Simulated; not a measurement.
# Rh(111): molecular dynamics, part 2 of 2

Purpose: to see how the atoms of the slab or sheet move when hot. The start is relaxed first. Runs: 300 steps of 3 fs under a Langevin thermostat at 700 K; 300 steps of 3 fs under a Langevin thermostat at 1400 K. The slab cell is 2×2, 3 layers thick.

DFT PBE, plane waves, PAW, scalar-relativistic, no spin polarisation.

## Step 7: Positions and forces

Positions (Å) and forces (eV/Å):

```xyz
12
Lattice="5.374 0.000 0.000 2.687 4.654 0.000 0.000 0.000 17.388" Properties=species:S:1:pos:R:3:forces:R:3 pbc="T T T" time_fs=114.0 T=565 dE=0.6541
Rh    1.344    0.776    1.000   -0.071   -0.146    0.458
Rh    4.031    0.776    1.000    0.016   -0.019   -0.063
Rh    2.687    3.103    1.000   -0.068    0.007    0.057
Rh    5.374    3.103    1.000   -0.398   -0.274   -0.029
Rh   -0.035    1.503    3.213    0.826   -0.090   -0.902
Rh    2.754    1.572    3.164   -1.923   -1.418   -0.331
Rh    1.206    3.834    3.104    1.250    0.246    0.804
Rh    3.932    3.741    3.261    0.754    2.211   -1.139
Rh   -0.018    0.085    5.318   -0.360   -1.149    0.471
Rh    2.588   -0.051    5.379    0.753   -0.058   -0.434
Rh    1.444    2.269    5.338   -0.985    0.572   -0.146
Rh    4.014    2.266    5.288    0.207    0.118    1.255
12
Lattice="5.374 0.000 0.000 2.687 4.654 0.000 0.000 0.000 17.388" Properties=species:S:1:pos:R:3:forces:R:3 pbc="T T T" time_fs=225.0 T=553 dE=0.8277
Rh    1.344    0.776    1.000   -0.326   -0.146   -0.131
Rh    4.031    0.776    1.000   -0.245   -0.310   -0.059
Rh    2.687    3.103    1.000   -0.354   -0.535   -0.617
Rh    5.374    3.103    1.000   -0.221   -0.226   -0.057
Rh   -0.154    1.478    3.165    1.137   -0.013   -0.329
Rh    2.616    1.300    3.197    0.185    1.223   -0.248
Rh    1.361    3.696    3.160   -1.211    0.480   -0.033
Rh    3.861    3.802    3.082    1.867   -0.262    0.322
Rh    0.071   -0.076    5.288   -1.121   -0.008    0.270
Rh    2.692   -0.310    5.317    0.295    1.698   -0.126
Rh    1.323    2.148    5.281    0.042    0.103    0.494
Rh    3.950    2.357    5.251   -0.049   -2.004    0.513
12
Lattice="5.374 0.000 0.000 2.687 4.654 0.000 0.000 0.000 17.388" Properties=species:S:1:pos:R:3:forces:R:3 pbc="T T T" time_fs=336.0 T=630 dE=0.6173
Rh    1.344    0.776    1.000    0.675   -0.204   -0.464
Rh    4.031    0.776    1.000    0.068   -0.173   -0.078
Rh    2.687    3.103    1.000    0.220   -0.123   -0.187
Rh    5.374    3.103    1.000    0.169   -0.049   -0.497
Rh    0.142    1.487    3.053   -0.796   -0.236    1.427
Rh    2.877    1.634    3.200   -1.201   -2.075   -0.019
Rh    1.369    3.750    3.136    0.286    1.536    0.001
Rh    4.115    3.805    3.144    0.293    0.924    0.193
Rh    0.039   -0.181    5.226    0.469    0.948    0.585
Rh    2.754   -0.012    5.327    0.024   -0.491   -0.273
Rh    1.441    2.301    5.329   -0.285   -0.574   -0.129
Rh    4.169    2.182    5.412    0.079    0.517   -0.561
12
Lattice="5.374 0.000 0.000 2.687 4.654 0.000 0.000 0.000 17.388" Properties=species:S:1:pos:R:3:forces:R:3 pbc="T T T" time_fs=450.0 T=603 dE=0.9631
Rh    1.344    0.776    1.000   -0.024    0.263    0.535
Rh    4.031    0.776    1.000    0.083    0.456    0.170
Rh    2.687    3.103    1.000    0.163    0.343    0.137
Rh    5.374    3.103    1.000    0.108    0.149    0.522
Rh    0.008    1.710    3.316    0.955   -0.893   -0.783
Rh    2.696    1.710    3.170    0.242   -0.895    0.186
Rh    1.465    4.058    3.168   -0.317   -1.148   -0.533
Rh    4.171    3.940    3.270   -0.770    0.113   -1.663
Rh    0.197   -0.061    5.276   -0.755    0.077    1.312
Rh    2.814   -0.129    5.277    0.050    0.372    1.215
Rh    1.471    2.256    5.532   -0.214    0.219   -0.883
Rh    4.045    2.130    5.485    0.478    0.946   -0.214
12
Lattice="5.374 0.000 0.000 2.687 4.654 0.000 0.000 0.000 17.388" Properties=species:S:1:pos:R:3:forces:R:3 pbc="T T T" time_fs=564.0 T=522 dE=0.9826
Rh    1.344    0.776    1.000   -0.027    0.180    0.216
Rh    4.031    0.776    1.000   -0.180    0.455   -0.079
Rh    2.687    3.103    1.000   -0.144   -0.236    0.134
Rh    5.374    3.103    1.000   -0.489   -0.237   -0.301
Rh    0.019    1.529    3.218   -0.724    0.903   -0.027
Rh    2.646    1.524    3.301    0.563    1.068   -1.018
Rh    1.203    3.915    3.027    1.308   -0.649    1.466
Rh    3.917    3.959    3.150    0.859   -1.325    0.183
Rh   -0.015   -0.047    5.365    0.512    0.454   -0.199
Rh    2.847    0.032    5.356   -0.408   -0.740    0.085
Rh    1.600    2.185    5.530   -1.421    1.059   -0.437
Rh    4.162    2.499    5.363    0.151   -0.931   -0.023
12
Lattice="5.374 0.000 0.000 2.687 4.654 0.000 0.000 0.000 17.388" Properties=species:S:1:pos:R:3:forces:R:3 pbc="T T T" time_fs=675.0 T=523 dE=0.8811
Rh    1.344    0.776    1.000    0.019    0.263    0.317
Rh    4.031    0.776    1.000    0.242    0.034    0.684
Rh    2.687    3.103    1.000    0.093    0.302    0.219
Rh    5.374    3.103    1.000    0.403   -0.126    0.292
Rh    0.081    1.560    3.349    0.775    0.447   -1.218
Rh    2.801    1.708    3.175    0.012   -1.275   -0.348
Rh    1.509    3.935    3.351    0.121   -0.199   -2.577
Rh    4.211    3.921    3.132   -0.713    0.060   -0.016
Rh    0.250   -0.006    5.418   -0.066    0.074    0.064
Rh    2.832    0.029    5.174   -0.196    0.552    2.501
Rh    1.593    2.433    5.385   -0.299   -0.794    0.515
Rh    4.258    2.266    5.485   -0.392    0.662   -0.431
12
Lattice="5.374 0.000 0.000 2.687 4.654 0.000 0.000 0.000 17.388" Properties=species:S:1:pos:R:3:forces:R:3 pbc="T T T" time_fs=786.0 T=517 dE=0.8249
Rh    1.344    0.776    1.000   -0.266   -0.199    0.088
Rh    4.031    0.776    1.000    0.469    0.007   -0.188
Rh    2.687    3.103    1.000    0.194   -0.113   -0.187
Rh    5.374    3.103    1.000    0.273   -0.302    0.031
Rh    0.214    1.651    3.360   -1.067   -1.935   -1.349
Rh    2.696    1.418    3.067    1.152    1.001    0.926
Rh    1.450    3.906    3.123    0.661   -0.139    0.533
Rh    4.140    3.707    3.161   -0.833    1.569    0.201
Rh    0.261    0.006    5.413   -0.336   -0.387   -0.418
Rh    2.920   -0.066    5.339   -0.400    0.175   -0.216
Rh    1.588    2.334    5.372   -0.059   -0.052    0.100
Rh    4.150    2.235    5.330    0.212    0.375    0.479
12
Lattice="5.374 0.000 0.000 2.687 4.654 0.000 0.000 0.000 17.388" Properties=species:S:1:pos:R:3:forces:R:3 pbc="T T T" time_fs=900.0 T=453 dE=0.6137
Rh    1.344    0.776    1.000    0.080   -0.199    0.499
Rh    4.031    0.776    1.000    0.000    0.001    0.651
Rh    2.687    3.103    1.000    0.127    0.116    0.712
Rh    5.374    3.103    1.000    0.049    0.050    0.824
Rh    0.087    1.469    3.227   -0.741    1.059   -0.117
Rh    2.644    1.553    3.222    1.772   -0.038   -0.660
Rh    1.420    3.920    3.280   -0.273   -0.530   -0.217
Rh    4.123    3.905    3.348   -0.237   -0.615   -0.897
Rh    0.118   -0.076    5.575   -0.011    0.548   -0.843
Rh    2.813   -0.010    5.522    0.186   -0.017   -0.661
Rh    1.552    2.256    5.388   -0.909    0.337    0.426
Rh    4.181    2.346    5.381   -0.043   -0.713    0.282
```

Reading of run 1. Against a set 700 K the second half averages 668 K with a spread of 171 K (in equilibrium 8 atoms would scatter by about 202 K, over a far longer run). No atom gets farther than 0.52 Å from its start, with the drift of the whole removed, against a typical distance of 2.7 Å between sites at the start.

## Step 8: Run 2

300 steps of 3 fs under a Langevin thermostat at 1400 K, starting from the last frame of an earlier run, with new velocities.

input.yaml

```yaml
crystal:
  lattice:
    - [5.374012, 0.0, 0.0]
    - [2.687006, 4.654031, 0.0]
    - [0.0, 0.0, 17.387862]
  atoms:
    - { symbol: Rh, position: [0.16666667, 0.16666667, 0.0575114] }
    - { symbol: Rh, position: [0.66666667, 0.16666667, 0.0575114] }
    - { symbol: Rh, position: [0.16666667, 0.66666666, 0.0575114] }
    - { symbol: Rh, position: [0.66666668, 0.66666666, 0.0575114] }
    - { symbol: Rh, position: [-0.1417001, 0.31559312, 0.18558152] }
    - { symbol: Rh, position: [0.32505255, 0.33375845, 0.18528071] }
    - { symbol: Rh, position: [-0.15687841, 0.84234179, 0.18864379] }
    - { symbol: Rh, position: [0.3476254, 0.83902219, 0.19253053] }
    - { symbol: Rh, position: [0.03017481, -0.01634353, 0.32063007] }
    - { symbol: Rh, position: [0.52459943, -0.00215443, 0.31756414] }
    - { symbol: Rh, position: [0.04639297, 0.48473103, 0.30984251] }
    - { symbol: Rh, position: [0.52581607, 0.50417591, 0.30948963] }
basis:
  ecutwfc: 420.0
kpoints:
  mp_grid: { grid: [3, 3, 1] }
hamiltonian:
  xc: pbe
scf:
  occupations: { method: fermi_dirac, width: 0.1 }
  lower_state_search: "off"
md:
  timestep: 3
  n_steps: 300
  ensemble: nvt_langevin
  temperature: 1400.0
  initial_velocities: maxwell_boltzmann
  seed: 89821
  friction: 0.02
  constraints: [{ sites: [0, 1, 2, 3] }]
```

On the command line:

```console
> dft run input.yaml --threads 4 --pin off --max-ram 10240MiB --backend cpu --events-out ev --progress --plain --runs-dir out
```

The log of the run (excerpt; [...] marks lines left out):

```text
Warning: md: disabling space-group detection — thermal motion breaks the input geometry's symmetry, so no spatial operation reduces the k-mesh or symmetrises the density; time reversal is kept, so that k and −k are solved as one point where they differ and the mesh holds both, and exact [...]
Warning: RAYON_NUM_THREADS=4 ignored (pool sized by the plan → 4); use --threads N
[...]
Pseudopotentials: kind: paw
Pseudopotential: Rh, paw, valence charge 17, recommended cutoff 420 eV (normal), Rh.paw
Functional definition: PBE
[...]
Crystal: 12 atoms, lattice volume = 434.885 Å³
Basis set: ecut = 420 eV, 8453 PW (Γ), exchange–correlation on 72×72×240 points (8 copies of the dense FFT grid, shifted against one another)
Bands: 123, of which v1, the nominal top of the filled ones, is band 102 counted from 1 (101 counted from 0)
Symmetry: 1 space group operations
k-points: 5 of 9 (time reversal used)
[...]
SCF iter   1: F=—  HF=-76827.803098 eV  |F-HF|=—  |Δ(HF+E_count)|=         —  Δρ=6.85e-3  dr2=1.10e-1  ethr=1.77e-3  ⟨swp⟩=8.0  Hψ=2725  notcnv=0  defer=10
[...]
md step     0: t =     0.00 fs  T =  1400.0 K  F+E_penalty+E_count = -76827.80245581 eV  E_kin = 1.447712 eV  (10 SCF iters)
[...]
md step    10: t =    30.00 fs  T =   976.5 K  F+E_penalty+E_count = -76827.60192643 eV  E_kin = 1.009747 eV  (9 SCF iters)
[...]
md step    20: t =    60.00 fs  T =  1438.7 K  F+E_penalty+E_count = -76827.26924554 eV  E_kin = 1.487687 eV  (9 SCF iters)
[...]
md step    30: t =    90.00 fs  T =  1315.5 K  F+E_penalty+E_count = -76826.82381213 eV  E_kin = 1.360336 eV  (10 SCF iters)
[...]
md step    39: t =   117.00 fs  T =  1062.8 K  F+E_penalty+E_count = -76826.15485689 eV  E_kin = 1.099047 eV  (8 SCF iters)
md step    40: t =   120.00 fs  T =  1012.9 K  F+E_penalty+E_count = -76826.16647447 eV  E_kin = 1.047380 eV  (9 SCF iters)
```

## Step 9: The log goes on: dynamics from the last frame of the run before

The log, continued (excerpt; [...] marks lines left out):

```text
md step    41: t =   123.00 fs  T =  1137.2 K  F+E_penalty+E_count = -76826.22037397 eV  E_kin = 1.175909 eV  (8 SCF iters)
[...]
md step    65: t =   195.00 fs  T =  1663.5 K  F+E_penalty+E_count = -76827.19818740 eV  E_kin = 1.720142 eV  (8 SCF iters)
[...]
md step    89: t =   267.00 fs  T =  1205.0 K  F+E_penalty+E_count = -76827.04114143 eV  E_kin = 1.246058 eV  (8 SCF iters)
[...]
md step   113: t =   339.00 fs  T =  1079.1 K  F+E_penalty+E_count = -76826.61101672 eV  E_kin = 1.115901 eV  (8 SCF iters)
[...]
md step   299: t =   897.00 fs  T =  1361.7 K  F+E_penalty+E_count = -76826.94257009 eV  E_kin = 1.408109 eV  (7 SCF iters)
[...]
md step   300: t =   900.00 fs  T =  1130.6 K  F+E_penalty+E_count = -76826.93886779 eV  E_kin = 1.169096 eV  (9 SCF iters)
SCF converged after 9 iterations
Free energy (F): -76826.938868 eV
[...]
E sigma→0 (E₀):  -76826.529683 eV
Entropy (-TS):   -0.818370 eV (-68.198 meV/atom)
Fermi energy:    5.301494 eV
[...]
--- Forces (eV/Å), atoms counted from 1 ---
  atom   1  Rh     0.30314949     0.00753915     0.45170191
  atom   2  Rh     0.36377554    -0.08791305     0.61005831
  atom   3  Rh     0.23338211     0.01655991     0.33138003
  atom   4  Rh     0.31210852    -0.23599859     0.44885744
  atom   5  Rh    -1.92489326     1.84267940    -0.30173017
  atom   6  Rh    -0.54879530    -1.35475061    -0.32477176
  atom   7  Rh     0.34860675     0.15971649     0.34000196
  atom   8  Rh     0.28165412    -0.53345766    -0.21771523
[...]
--- MD trajectory: 300 steps, t = 0.0 → 900.0 fs ---
  final state: T = 1130.6 K   F+E_penalty+E_count = -76826.93886779 eV   E_kin = 1.169096 eV
```

It took 16 min on 4 threads of Intel Xeon 6975P-C (Granite Rapids), shared host; peak memory 1.5 GiB.

## Step 10: What the atoms did

One step in 22; energies are changes from step 0; msd is the mean square displacement from the start, of the atoms that may move:

```tsv
time (fs)	T (K)	potential energy change (meV/atom)	msd Rh (Å²)
0.0	1400	0.0	0.000
66.0	1580	43.1	0.061
132.0	1514	105.8	0.086
198.0	1605	51.8	0.050
264.0	1186	67.6	0.045
330.0	1189	90.4	0.073
396.0	1385	57.0	0.118
462.0	1057	45.4	0.100
528.0	1115	73.2	0.073
594.0	1044	54.0	0.060
660.0	2468	63.0	0.116
726.0	1267	38.2	0.105
792.0	1176	14.3	0.052
858.0	1370	47.0	0.043
900.0	1131	72.0	0.049
```

time (fs), T (K) and a bar:
```
      0.0       1400 #########
     39.0       1183 ####
     78.0       1826 #################
    117.0       1063 ##
    156.0       1355 ########
    195.0       1663 ##############
    234.0        961 
    273.0       1006 #
    312.0       1559 ############
    351.0       1054 ##
    390.0       1311 #######
    429.0       1495 ###########
    471.0       1613 #############
    510.0       1047 ##
    549.0       1422 #########
    588.0       1312 #######
    627.0       1386 ########
    666.0       2470 ##############################
    705.0       1316 #######
    744.0       1106 ###
    783.0       1388 ########
    822.0       1453 ##########
    861.0       1295 #######
    900.0       1131 ###
```

Maxima of the velocity power spectrum (cm⁻¹, relative height; resolution about 74 cm⁻¹): 170 (100), 270 (88).

## Step 11: Positions and forces

Positions (Å) and forces (eV/Å):

```xyz
12
Lattice="5.374 0.000 0.000 2.687 4.654 0.000 0.000 0.000 17.388" Properties=species:S:1:pos:R:3:forces:R:3 pbc="T T T" time_fs=114.0 T=1497 dE=1.6300
Rh    1.344    0.776    1.000   -0.499    1.121   -2.349
Rh    4.031    0.776    1.000    1.225   -0.520   -1.089
Rh    2.687    3.103    1.000   -0.438    0.471   -0.871
Rh    5.374    3.103    1.000    1.666   -0.909   -2.070
Rh    0.189    1.605    3.238   -0.450    0.455   -0.793
Rh    2.824    1.490    2.926   -0.459    2.037    3.168
Rh    1.519    4.048    3.359   -0.275   -2.122   -1.619
Rh    4.273    3.946    2.822   -1.998   -1.135    5.082
Rh    0.227    0.020    5.233    0.056   -0.540    1.269
Rh    2.709   -0.037    5.394    0.167    0.145   -0.295
Rh    1.291    2.379    5.382    1.335   -0.130    0.116
Rh    4.090    2.142    5.358   -0.330    1.128   -0.548
12
Lattice="5.374 0.000 0.000 2.687 4.654 0.000 0.000 0.000 17.388" Properties=species:S:1:pos:R:3:forces:R:3 pbc="T T T" time_fs=225.0 T=893 dE=0.9596
Rh    1.344    0.776    1.000    0.082    0.105    0.781
Rh    4.031    0.776    1.000   -0.068    0.319   -0.033
Rh    2.687    3.103    1.000    0.055    0.349    0.243
Rh    5.374    3.103    1.000   -0.158    0.166    0.342
Rh   -0.048    1.584    3.231    2.938    0.046   -0.516
Rh    2.982    1.904    3.265   -3.706   -2.102   -0.308
Rh    1.255    4.000    3.124    1.860   -0.760   -0.053
Rh    4.169    4.060    3.411   -0.602    0.473   -1.810
Rh    0.114   -0.053    5.407   -0.116    0.794    0.356
Rh    2.881    0.023    5.367   -0.062    0.602    0.837
Rh    1.495    2.389    5.436   -0.067   -0.233   -0.599
Rh    4.234    2.326    5.435   -0.156    0.242    0.759
12
Lattice="5.374 0.000 0.000 2.687 4.654 0.000 0.000 0.000 17.388" Properties=species:S:1:pos:R:3:forces:R:3 pbc="T T T" time_fs=336.0 T=1057 dE=1.1531
Rh    1.344    0.776    1.000   -0.416    0.040    0.011
Rh    4.031    0.776    1.000    0.081    0.033    0.674
Rh    2.687    3.103    1.000   -0.256    0.153    0.020
Rh    5.374    3.103    1.000    0.124   -0.004    0.229
Rh    0.004    1.918    3.379   -0.226   -4.415   -0.330
Rh    2.577    1.564    3.093    1.248    0.005    0.913
Rh    1.365    3.887    3.320    0.735    2.393   -0.418
Rh    4.003    3.868    3.126   -0.819    2.140    0.119
Rh    0.221    0.186    5.586   -1.829    0.455   -1.059
Rh    2.692    0.112    5.513    1.553    0.746   -0.839
Rh    1.509    2.423    5.455   -0.308    0.619    0.336
Rh    4.056    2.670    5.414    0.113   -2.166    0.344
12
Lattice="5.374 0.000 0.000 2.687 4.654 0.000 0.000 0.000 17.388" Properties=species:S:1:pos:R:3:forces:R:3 pbc="T T T" time_fs=450.0 T=977 dE=0.7571
Rh    1.344    0.776    1.000    0.211    0.154   -0.156
Rh    4.031    0.776    1.000   -0.057   -0.140    0.461
Rh    2.687    3.103    1.000   -0.190    0.175    0.308
Rh    5.374    3.103    1.000    0.644    0.022   -0.593
Rh    0.076    1.609    3.095   -0.172   -0.289    0.698
Rh    2.681    1.721    3.247    0.285   -0.086   -0.814
Rh    1.308    3.993    3.404    1.811   -0.385   -1.291
Rh    4.199    3.861    3.055   -1.900    1.589    0.719
Rh    0.003    0.400    5.444    0.830   -1.186   -0.232
Rh    2.758    0.323    5.260   -0.855   -0.385    2.137
Rh    1.448    2.556    5.691    0.212    0.409   -1.304
Rh    4.208    2.644    5.335   -0.820    0.119    0.066
12
Lattice="5.374 0.000 0.000 2.687 4.654 0.000 0.000 0.000 17.388" Properties=species:S:1:pos:R:3:forces:R:3 pbc="T T T" time_fs=564.0 T=1102 dE=0.4646
Rh    1.344    0.776    1.000    0.155    0.330    0.472
Rh    4.031    0.776    1.000    0.060    0.368    0.096
Rh    2.687    3.103    1.000    0.039    0.295    0.464
Rh    5.374    3.103    1.000    0.339    0.235   -0.023
Rh    0.028    1.720    3.230    1.428   -0.419   -0.288
Rh    2.771    1.699    3.261   -0.745    0.095   -0.770
Rh    1.479    4.200    3.224   -0.110   -2.092   -0.040
Rh    4.217    3.945    3.157   -1.283    1.286    0.330
Rh    0.099    0.046    5.618    0.143    1.250   -1.211
Rh    2.800    0.216    5.473   -0.294    0.113   -0.646
Rh    1.403    2.636    5.248    0.009   -1.212    1.104
Rh    4.094    2.506    5.357    0.258   -0.249    0.513
12
Lattice="5.374 0.000 0.000 2.687 4.654 0.000 0.000 0.000 17.388" Properties=species:S:1:pos:R:3:forces:R:3 pbc="T T T" time_fs=675.0 T=2170 dE=0.4176
Rh    1.344    0.776    1.000    0.062    0.860   -0.712
Rh    4.031    0.776    1.000    0.013    0.399   -0.012
Rh    2.687    3.103    1.000   -0.284    0.206   -0.684
Rh    5.374    3.103    1.000   -0.182    0.335   -0.357
Rh    0.001    1.764    3.174   -0.446   -0.870   -0.255
Rh    2.724    1.731    3.151   -0.818   -0.815   -0.123
Rh    1.273    3.965    3.156    0.384    0.597   -0.324
Rh    3.859    4.074    3.047    1.978   -1.190    0.427
Rh    0.152    0.164    5.173   -1.459   -0.699    1.457
Rh    2.644    0.128    5.161    0.043   -0.528    1.175
Rh    1.270    2.501    5.383    0.581    0.054   -0.469
Rh    3.995    2.238    5.355    0.126    1.651   -0.123
12
Lattice="5.374 0.000 0.000 2.687 4.654 0.000 0.000 0.000 17.388" Properties=species:S:1:pos:R:3:forces:R:3 pbc="T T T" time_fs=786.0 T=1149 dE=0.1299
Rh    1.344    0.776    1.000   -0.170   -0.090   -0.316
Rh    4.031    0.776    1.000   -0.648   -0.212   -0.588
Rh    2.687    3.103    1.000   -0.275   -0.204    0.121
Rh    5.374    3.103    1.000   -0.086    0.169   -0.522
Rh   -0.168    1.565    3.022    1.417   -0.232    1.888
Rh    2.537    1.453    3.196    1.026    1.293   -0.144
Rh    1.289    3.897    3.161    0.394   -0.505    0.338
Rh    4.003    3.843    3.119   -0.597    0.178    0.965
Rh    0.158    0.123    5.394   -1.094   -0.728   -0.644
Rh    2.764    0.039    5.378   -0.063   -0.347   -0.112
Rh    1.372    2.340    5.297   -0.247    0.517    0.221
Rh    4.015    2.341    5.479    0.342    0.162   -1.207
12
Lattice="5.374 0.000 0.000 2.687 4.654 0.000 0.000 0.000 17.388" Properties=species:S:1:pos:R:3:forces:R:3 pbc="T T T" time_fs=900.0 T=1131 dE=0.8636
Rh    1.344    0.776    1.000    0.303    0.007    0.452
Rh    4.031    0.776    1.000    0.364   -0.088    0.610
Rh    2.687    3.103    1.000    0.233    0.017    0.331
Rh    5.374    3.103    1.000    0.312   -0.236    0.449
Rh    0.334    1.358    3.353   -1.925    1.843   -0.302
Rh    2.909    1.633    3.225   -0.549   -1.355   -0.325
Rh    1.444    3.835    3.228    0.349    0.160    0.340
Rh    4.220    3.850    3.199    0.282   -0.533   -0.218
Rh    0.375   -0.202    5.448   -2.679    1.045    0.041
Rh    2.739   -0.003    5.650    1.829   -0.418   -1.258
Rh    1.440    2.294    5.538    0.215    0.054   -0.566
Rh    4.107    2.217    5.377    1.266   -0.496    0.445
```

On run 2: Against a set 1400 K the second half averages 1366 K with a spread of 331 K (in equilibrium 8 atoms would scatter by about 404 K, over a far longer run). No atom gets farther than 0.57 Å from its start, with the drift of the whole removed, against a typical distance of 2.6 Å between sites at the start.

## Step 12: Summary of results

What follows sums up all 2 parts.

```
                                    quantity                                    value
                     relaxation of the start                  2 moves, 0.048 eV lower
                               run 1: length                        300 steps of 3 fs
     run 1: temperature, first and last step                            700 and 453 K
             run 1: temperature, second half           mean 668 K, from 312 to 1213 K
        run 1: potential energy, second half  +67 meV/atom from this run's first step
run 1: mean square displacement, second half                              Rh 0.047 Å²
                               run 2: length                        300 steps of 3 fs
     run 2: temperature, first and last step                          1400 and 1131 K
             run 2: temperature, second half          mean 1366 K, from 820 to 2594 K
        run 2: potential energy, second half  +50 meV/atom from this run's first step
run 2: mean square displacement, second half                              Rh 0.075 Å²
```

**Reading.** Mean temperatures of the second halves: 668 K, 1366 K. In the last run: no atom gets farther than 0.57 Å from its start, with the drift of the whole removed, against a typical distance of 2.6 Å between sites at the start. Averages from a run of 900 fs with 12 atoms are rough.
